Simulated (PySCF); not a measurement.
# C5H11AsO: runs on many settings, part 2 of 3

PySCF 2.14.0. Atoms count from 0.

### Step 4. Indirect couplings: CAM-B3LYP/pcSseg-1

What the job is given:

```
{"job": {"kind": "j", "xc": "CAM-B3LYP", "basis": "pcSseg-1"}, "charge": 0, "multiplicity": 1}
O     -1.510712     0.004962     1.148786
C     -1.346763     0.118978    -0.252577
C     -0.513712    -1.042457    -0.812935
C      0.807136    -1.248154    -0.071490
C      1.714587    -0.025765    -0.141528
As     0.843254     1.495194     0.797669
C     -0.676540     1.466497    -0.467502
H     -1.926487    -0.839233     1.353198
H     -2.338198     0.099902    -0.741201
H     -1.104230    -1.962504    -0.746202
H     -0.321900    -0.848056    -1.870559
H      1.312380    -2.119504    -0.500418
H      0.595598    -1.474930     0.978237
H      1.902053     0.241640    -1.185329
H      2.677094    -0.258570     0.322943
H      1.615576     2.559544     0.032222
H     -0.351718     1.575152    -1.503692
H     -1.386178     2.263624    -0.237918
```

Level: CAM-B3LYP/pcSseg-1 indirect spin-spin coupling, non-relativistic, gas phase.

Log:

```text
coarse grid: 65608 points
cycle   1  E = -2507.8626690990  dE =  1.695e-01  |g| = 9.507e-01  |ddm| = 3.846e+00
cycle   2  E = -2507.8418740242  dE =  2.080e-02  |g| = 9.215e-01  |ddm| = 1.166e+00
cycle   3  E = -2507.9596576169  dE = -1.178e-01  |g| = 1.445e-01  |ddm| = 7.469e-01
cycle   4  E = -2507.9629184059  dE = -3.261e-03  |g| = 4.096e-02  |ddm| = 1.027e-01
cycle   5  E = -2507.9631076418  dE = -1.892e-04  |g| = 7.778e-03  |ddm| = 3.370e-02
cycle   6  E = -2507.9631190967  dE = -1.145e-05  |g| = 2.214e-03  |ddm| = 9.528e-03
cycle   7  E = -2507.9631203658  dE = -1.269e-06  |g| = 6.225e-04  |ddm| = 3.030e-03
final grid: 139416 points
cycle   8  E = -2507.9630759438  dE = -1.040e-07  |g| = 6.530e-04  |ddm| = 2.514e-03
cycle   9  E = -2507.9630759268  dE =  1.702e-08  |g| = 7.059e-04  |ddm| = 1.114e-03
cycle  10  E = -2507.9630760452  dE = -1.184e-07  |g| = 3.809e-05  |ddm| = 5.543e-04
cycle  11  E = -2507.9630760455  dE = -2.751e-10  |g| = 1.423e-05  |ddm| = 5.555e-05
converged SCF energy = -2507.9630760455

Indirect spin-spin couplings (Hz)
  i      j    bonds     total        FC       PSO       DSO        SD
  0 O    1 C    1      9.362    10.445    -0.920    -0.163         -
  0 O    2 C    2     -0.651    -1.109     0.479    -0.020         -
  0 O    3 C    3     -0.287    -0.390     0.133    -0.030         -
  0 O    4 C    4      0.532     0.552    -0.024     0.004         -
  0 O    6 C    2    -11.689   -11.882     0.246    -0.054         -
  0 O    7 H    1    -78.999   -66.337   -12.156    -0.506         -
  0 O    8 H    2     -2.837    -2.526    -0.370     0.060         -
  0 O    9 H    3     -0.417    -0.194    -0.219    -0.003         -
  0 O   10 H    3     -2.087    -2.329     0.014     0.228         -
  0 O   11 H    4     -0.603    -0.656    -0.094     0.147         -
  0 O   12 H    4     -0.433    -0.421     0.250    -0.262         -
  0 O   15 H    4     -6.576    -6.915    -0.105     0.444         -
  0 O   16 H    3     -9.725    -9.789    -0.155     0.218         -
  0 O   17 H    3     -0.107     0.055    -0.072    -0.090         -
  1 C    2 C    1     49.743    50.067    -0.642     0.318         -
  1 C    3 C    2     -2.321    -2.386    -0.016     0.082         -
  1 C    4 C    3      1.652     1.667    -0.070     0.054         -
  1 C    6 C    1     51.624    52.077    -0.816     0.363         -
  1 C    7 H    2     -0.439    -0.637     0.499    -0.302         -
  1 C    8 H    1    155.078   153.640     0.095     1.343         -
  1 C    9 H    2     -3.343    -3.312    -0.180     0.149         -
  1 C   10 H    2      0.091    -0.054    -0.065     0.209         -
  1 C   11 H    3      6.681     6.690     0.281    -0.289         -
  1 C   12 H    3      1.836     1.721    -0.086     0.201         -
  1 C   13 H    4     -0.294    -0.298    -0.042     0.047         -
  1 C   14 H    4     -0.596    -0.488     0.224    -0.332         -
  1 C   15 H    3      3.538     3.938     0.193    -0.593         -
  1 C   16 H    2      0.935     0.771    -0.065     0.228         -
  1 C   17 H    2     -4.534    -4.570    -0.173     0.209         -
  2 C    3 C    1     47.637    47.689    -0.323     0.271         -
  2 C    4 C    2     -1.956    -1.838    -0.200     0.082         -
  2 C    6 C    2     -0.707    -0.561    -0.232     0.086         -
  2 C    7 H    3      0.507     0.328     0.022     0.157         -
  2 C    8 H    2      0.884     0.972    -0.162     0.074         -
  2 C    9 H    1    140.687   138.502     1.145     1.040         -
  2 C   10 H    1    144.446   142.328     1.035     1.083         -
  2 C   11 H    2     -2.597    -2.619     0.001     0.021         -
  2 C   12 H    2     -3.187    -3.315     0.023     0.105         -
  2 C   13 H    3      2.761     2.628    -0.101     0.235         -
  2 C   14 H    3      7.607     7.657     0.269    -0.318         -
  2 C   15 H    4     -0.559    -0.270     0.143    -0.432         -
  2 C   16 H    3      1.966     1.831    -0.141     0.276         -
  2 C   17 H    3      6.331     6.383     0.277    -0.329         -
  3 C    4 C    1     45.816    45.885    -0.372     0.302         -
  3 C    6 C    3      1.474     1.497    -0.058     0.035         -
  3 C    8 H    3      4.881     4.908     0.307    -0.334         -
  3 C    9 H    2     -2.380    -2.431     0.018     0.033         -
  3 C   10 H    2     -3.110    -3.196     0.041     0.044         -
  3 C   11 H    1    143.626   141.520     1.096     1.010         -
  3 C   12 H    1    144.437   142.308     0.968     1.161         -
  3 C   13 H    2     -2.765    -2.934     0.067     0.101         -
  3 C   14 H    2     -3.395    -3.519     0.048     0.076         -
  3 C   15 H    3      5.903     6.289     0.184    -0.571         -
  3 C   17 H    4     -0.643    -0.548     0.281    -0.376         -
  4 C    6 C    2     -0.679    -0.660    -0.066     0.047         -
  4 C    8 H    4     -0.480    -0.429     0.257    -0.309         -
  4 C    9 H    3      8.088     8.102     0.276    -0.290         -
  4 C   10 H    3      2.478     2.304    -0.062     0.236         -
  4 C   11 H    2     -3.418    -3.571     0.083     0.071         -
  4 C   12 H    2     -3.205    -3.426     0.018     0.203         -
  4 C   13 H    1    149.543   147.144     1.094     1.304         -
  4 C   14 H    1    147.827   145.454     1.142     1.231         -
  4 C   15 H    2     -2.035    -1.977    -0.031    -0.027         -
  4 C   16 H    3      2.149     1.991    -0.104     0.262         -
  4 C   17 H    3      5.897     6.148     0.257    -0.509         -
  6 C    7 H    3      9.735     9.746     0.596    -0.607         -
  6 C    8 H    2     -1.925    -2.018    -0.053     0.146         -
  6 C    9 H    3      6.528     6.540     0.283    -0.295         -
  6 C   10 H    3      1.898     1.710    -0.115     0.303         -
  6 C   11 H    4     -0.758    -0.710     0.233    -0.281         -
  6 C   12 H    4     -0.233    -0.203     0.090    -0.121         -
  6 C   13 H    3      2.088     1.935    -0.120     0.273         -
  6 C   14 H    3      5.691     5.952     0.241    -0.502         -
  6 C   15 H    2     -1.397    -1.332    -0.053    -0.012         -
  6 C   16 H    1    151.940   149.538     1.043     1.359         -
  6 C   17 H    1    150.004   147.641     1.037     1.325         -
  7 H    8 H    3      0.451     0.406     0.498    -0.453         -
  7 H    9 H    4      0.287    -0.107    -1.474     1.868         -
  7 H   10 H    4     -0.759    -0.597     1.514    -1.677         -
  7 H   12 H    5      0.450    -0.019    -1.320     1.789         -
  7 H   13 H    6     -0.343    -0.014     1.294    -1.624         -
  7 H   14 H    6     -0.318    -0.029     0.979    -1.268         -
  7 H   15 H    5     -1.215     0.406     1.566    -3.188         -
  7 H   16 H    4      2.638     2.912     2.133    -2.407         -
  7 H   17 H    4     -0.676    -0.518     2.044    -2.202         -
  8 H    9 H    3      4.151     3.964    -0.250     0.437         -
  8 H   10 H    3      0.669     0.500     0.077     0.092         -
  8 H   12 H    4     -0.651    -0.536     1.209    -1.323         -
  8 H   13 H    5      0.228     0.345     0.835    -0.952         -
  8 H   14 H    5      0.232     0.628     1.395    -1.791         -
  8 H   15 H    4     -1.279    -0.417     1.107    -1.969         -
  8 H   16 H    3      0.764     0.490     0.341    -0.068         -
  8 H   17 H    3      5.515     5.113    -0.222     0.624         -
  9 H   10 H    2    -12.207   -12.408     1.889    -1.688         -
  9 H   11 H    3      2.646     2.532    -0.008     0.122         -
  9 H   12 H    3      2.438     2.211    -0.016     0.243         -
  9 H   13 H    4     -0.276    -0.255     1.162    -1.183         -
  9 H   14 H    4      0.925     1.029     1.385    -1.489         -
  9 H   15 H    5     -0.521     0.379     1.141    -2.042         -
  9 H   16 H    4      0.275     0.292     1.117    -1.134         -
  9 H   17 H    4      1.097     1.234     1.440    -1.576         -
 10 H   11 H    3      2.585     2.459     0.120     0.005         -
 10 H   12 H    3     11.110    11.255     2.185    -2.330         -
 10 H   13 H    4      0.377    -0.237    -1.414     2.029         -
 10 H   14 H    4     -0.334    -0.282     1.103    -1.155         -
 10 H   15 H    5     -0.423     0.041     0.347    -0.811         -
 10 H   16 H    4      0.833     0.143    -1.687     2.376         -
 11 H   12 H    2    -12.206   -12.521     1.861    -1.546         -
 11 H   13 H    3      2.111     1.841     0.271    -0.000         -
 11 H   14 H    3      4.217     3.906     0.067     0.244         -
 11 H   15 H    4      0.551     1.307     1.029    -1.784         -
 11 H   16 H    5      0.254     0.321     0.725    -0.792         -
 11 H   17 H    5      0.301     0.672     1.387    -1.757         -
 12 H   13 H    3     11.780    11.841     2.169    -2.230         -
 12 H   14 H    3      2.099     1.675     0.138     0.286         -
 12 H   15 H    4     -1.994    -0.089     1.053    -2.958         -
 12 H   16 H    5     -0.299    -0.016     1.036    -1.319         -
 12 H   17 H    5     -0.285     0.151     1.067    -1.504         -
 13 H   14 H    2    -10.813   -11.645     2.051    -1.219         -
 13 H   15 H    3      5.872     5.051    -0.719     1.540         -
 13 H   16 H    4      0.605    -0.174    -1.580     2.359         -
 13 H   17 H    4     -0.739    -0.348     0.934    -1.325         -
 14 H   15 H    3     -0.131     0.086     0.274    -0.492         -
 14 H   16 H    4     -0.689    -0.300     0.944    -1.334         -
 14 H   17 H    4      0.702     1.707     1.397    -2.401         -
 15 H   16 H    3      5.253     4.525    -0.626     1.354         -
 15 H   17 H    3     -0.160     0.065     0.256    -0.481         -
 16 H   17 H    2    -10.357   -11.203     2.041    -1.195         -
```

It took 67 s on 1 thread of Intel Xeon Platinum 8375C at 2.90GHz, shared host; peak memory 1.1 GiB.

The basis is not made for couplings: without tight functions at the nuclei these values are rough.

Beyond four bonds or across contacts, the largest of 1 Hz or more: H7–H15 -1.2 Hz.

Couplings of 1 Hz or more over one to four bonds, nine at most for each number (isotopes 13C, 1H, 17O):

```
   pair  bonds  J (Hz)  Fermi contact (Hz)  dihedral (°)
  C1–H8      1   155.1               153.6             –
 C6–H16      1   151.9               149.5             –
 C6–H17      1   150.0               147.6             –
 C4–H13      1   149.5               147.1             –
 C4–H14      1   147.8               145.5             –
 C2–H10      1   144.4               142.3             –
 C3–H12      1   144.4               142.3             –
 C3–H11      1   143.6               141.5             –
  C2–H9      1   140.7               138.5             –
 H9–H10      2   -12.2               -12.4             –
H11–H12      2   -12.2               -12.5             –
  O0–C6      2   -11.7               -11.9             –
H13–H14      2   -10.8               -11.6             –
H16–H17      2   -10.4               -11.2             –
 C1–H17      2    -4.5                -4.6             –
 C4–H11      2    -3.4                -3.6             –
 C3–H14      2    -3.4                -3.5             –
  C1–H9      2    -3.3                -3.3             –
H12–H13      3    11.8                11.8          -178
H10–H12      3    11.1                11.3          -178
  C6–H7      3     9.7                 9.7          -179
 O0–H16      3    -9.7                -9.8           170
  C4–H9      3     8.1                 8.1           179
 C2–H14      3     7.6                 7.7          -175
 C1–H11      3     6.7                 6.7           177
  C6–H9      3     6.5                 6.5          -173
 C2–H17      3     6.3                 6.4           169
 O0–H15      4    -6.6                -6.9             –
 H7–H16      4     2.6                 2.9             –
H12–H15      4    -2.0                -0.1             –
 H8–H15      4    -1.3                -0.4             –
 H9–H17      4     1.1                 1.2             –
```

The spin-dipole term was not solved, so all couplings lack that part.

The response was solved for the nuclei of C, H alone, so couplings that need other nuclei can be missing.

Quadrupole couplings from the field gradients of the same density:

```
atom  isotope  eQq/h (MHz)     η
 As5     75As       -212.7  0.04
  O0      17O         11.6  0.92
```

Shifts (HF/3-21G, unscaled) and these couplings together give the proton spectrum at 300 MHz below. Couplings to quadrupolar nuclei are left out.

¹H NMR δ 4.23 (ddd, J = 5.5, 4.2, 1.3 Hz, 1H), 3.96 (tdd, J = 5.6, 2.0, 1.3 Hz, 1H), 2.19 (ddd, J = 10.4, 5.5, 1.1 Hz, 1H), 1.81 (m, 1H), 1.77 (m, 1H), 1.48 (m, 1H), 1.46 (dd, J = 10.4, 5.3 Hz, 1H), 1.37 (m, 1H), 1.32 (m, 1H), 1.18 (m, 1H), -0.05 (br s, 1H).

(Continued in part 3 of 3.)
